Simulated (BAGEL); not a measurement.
# HF/6-31G(d) (density fitting with qzvpp-jkfit, spherical functions) run of ZnF2 (SMILES [F][Zn][F])

What is the vertical electron affinity of ZnF2 at HF/6-31G* (density fitting with qzvpp-jkfit, spherical functions)? 

Program for the calculation: BAGEL 1.2.2.

5 further runs of the same task are left out: 5 that didn't finish.

**1. The molecule**

The species is ZnF2 (3 atoms), meant as a singlet with charge 0. SMILES: `[F][Zn][F]`. Geometry: a GFN1-xTB relaxation, a rough one for these elements and not checked as a minimum.

Bond lengths: Zn1–F2 1.658 Å, Zn1–F3 1.656 Å. Angles: F2–Zn1–F3 178.9°.

**2. A single-point energy at HF/6-31G(d) (density fitting with qzvpp-jkfit, spherical functions)**

Input file job.json:

```json
{ "bagel" : [

{
  "title" : "molecule",
  "basis" : "6-31gs.json",
  "df_basis" : "qzvpp-jkfit",
  "angstrom" : true,
  "geometry" : [
    { "atom" : "Zn", "xyz" : [   -0.009230,   -0.005300,   -0.000580 ] },
    { "atom" : "F", "xyz" : [   -0.012290,   -0.018300,    1.657000 ] },
    { "atom" : "F", "xyz" : [    0.021520,    0.023590,   -1.656420 ] }
  ]
},
{
  "title" : "hf"
},
{
  "title" : "print",
  "file" : "orbitals.molden",
  "orbitals" : true
}

]}
```

The basis set 6-31G* is read from a file made from the Basis Set Exchange's data (not shown).

Run with:

```
BAGEL_NUM_THREADS=1 BAGEL job.json > job.out
```

Standard output:

```text
* using 1 threads per process

  ===============================================================
  ===============================================================

  *** Geometry ***

  { "atom" : "Zn", "xyz" : [     -0.017442,     -0.010016,     -0.001096 ] },
  { "atom" : "F", "xyz" : [     -0.023225,     -0.034582,      3.131276 ] },
  { "atom" : "F", "xyz" : [      0.040667,      0.044579,     -3.130180 ] },

  Number of auxiliary basis functions:      418

  Since a DF basis is specified, we compute 2- and 3-index integrals:
    o Being stored without compression. Storage requirement is 0.013 GB

  Number of basis functions:       62
  Number of electrons      :       48

    * METHOD: MOLECULE                             0.15

  *** RHF ***

  === Nuclear Repulsion ===
   185.3876666565

      * DIIS with orbital gradients will be used.

  === RHF iteration (6-31gs.json) ===
      0      -1976.17741416          0.02748607           0.04
      1      -1976.31711047          0.01900918           0.04
      2      -1976.41785840          0.00110518           0.04
      3      -1976.41837747          0.00058244           0.04
      4      -1976.41852410          0.00019119           0.04
      5      -1976.41855012          0.00003987           0.04
      6      -1976.41855175          0.00000594           0.04
      7      -1976.41855178          0.00000169           0.04
      8      -1976.41855179          0.00000055           0.04
      9      -1976.41855179          0.00000022           0.04
     10      -1976.41855179          0.00000005           0.04
     11      -1976.41855179          0.00000002           0.04
     12      -1976.41855179          0.00000000           0.04
    * SCF iteration converged.

    * Permanent dipole moment:
           (    0.032569,     0.018687,     0.002528) a.u.

    * METHOD: HF                                   0.68

    * METHOD: PRINT                                0.01

  ===============================================================
```

Wall time 1 s (1 thread of Arm Neoverse V2, shared host); peak memory 0.083 GiB.

**3. The doublet anion**

job.json, as its differences from that of step 2:

```diff
@@ -6,3 +6,3 @@
   "df_basis" : "qzvpp-jkfit",
-  "angstrom" : true,
+  "angstrom" : "true",
   "geometry" : [
@@ -13,10 +13,4 @@
 },
-{
-  "title" : "hf"
-},
-{
-  "title" : "print",
-  "file" : "orbitals.molden",
-  "orbitals" : true
-}
+{ "title" : "uhf", "charge" : -1, "nopen" : 1 },
+{ "title" : "print", "file" : "orbitals.molden", "orbitals" : "true" }
```

The basis set 6-31G* is read from a file made from the Basis Set Exchange's data (not shown).

Run with:

```
BAGEL_NUM_THREADS=1 BAGEL job.json > job.out
```

Standard output:

```text
* using 1 threads per process

  ===============================================================
  ===============================================================

  *** Geometry ***

  { "atom" : "Zn", "xyz" : [     -0.017442,     -0.010016,     -0.001096 ] },
  { "atom" : "F", "xyz" : [     -0.023225,     -0.034582,      3.131276 ] },
  { "atom" : "F", "xyz" : [      0.040667,      0.044579,     -3.130180 ] },

  Number of auxiliary basis functions:      418

  Since a DF basis is specified, we compute 2- and 3-index integrals:
    o Being stored without compression. Storage requirement is 0.013 GB

  Number of basis functions:       62
  Number of electrons      :       48

    * METHOD: MOLECULE                             0.15

  *** Open-shell HF ***

  === Nuclear Repulsion ===
   185.3876666565

      * DIIS with orbital gradients will be used.

  === UHF iteration (6-31gs.json) ===
      0      -1976.07704802          0.05515507           0.09
      1      -1976.23912975          0.04001665           0.09
      2      -1976.31148266          0.02483365           0.09
      3      -1976.36052451          0.00093765           0.09
      4      -1976.36086626          0.00072522           0.09
      5      -1976.36098635          0.00018076           0.09
      6      -1976.36101924          0.00007486           0.09
      7      -1976.36103014          0.00005762           0.09
      8      -1976.36103981          0.00004726           0.09
      9      -1976.36105462          0.00002752           0.09
     10      -1976.36105864          0.00001209           0.09
     11      -1976.36105911          0.00000547           0.09
     12      -1976.36105916          0.00000198           0.09
     13      -1976.36105917          0.00000081           0.09
     14      -1976.36105917          0.00000027           0.09
     15      -1976.36105917          0.00000013           0.09
     16      -1976.36105917          0.00000007           0.09
     17      -1976.36105917          0.00000003           0.09
     18      -1976.36105917          0.00000001           0.09
     19      -1976.36105917          0.00000001           0.09
    * SCF iteration converged.

    * S^2 (UHF) is 0.7533

    * Permanent dipole moment:
           (   -0.303120,    -0.174050,    -0.003771) a.u.

    * METHOD: UHF                                  1.88

    * METHOD: PRINT                                0.01

  ===============================================================
```

Wall time 2.2 s (1 thread of Arm Neoverse V2, shared host); peak memory 0.083 GiB.

**4. What came out**

Level: HF/6-31G* (density fitting with qzvpp-jkfit, spherical functions).

| quantity | value |
| --- | --- |
| singlet ZnF2: total energy | -1976.41855 Eh |
| singlet ZnF2: dipole moment | 0.10 D |
| singlet ZnF2: HOMO energy | -15.14 eV |
| singlet ZnF2: LUMO energy | 1.70 eV |
| singlet ZnF2: HOMO–LUMO gap | 16.84 eV |
| doublet anion: total energy | -1976.36106 Eh |
| doublet anion: ⟨S²⟩ | 0.753 |
| vertical electron affinity (to the doublet anion) | -1.564 eV |

In words: The anion lies 1.56 eV (151 kJ/mol) above the neutral: the electron isn't bound at this level, and such a value depends on the basis. Without diffuse functions anions come out too high. Hartree–Fock misses the correlation that binds many anions.
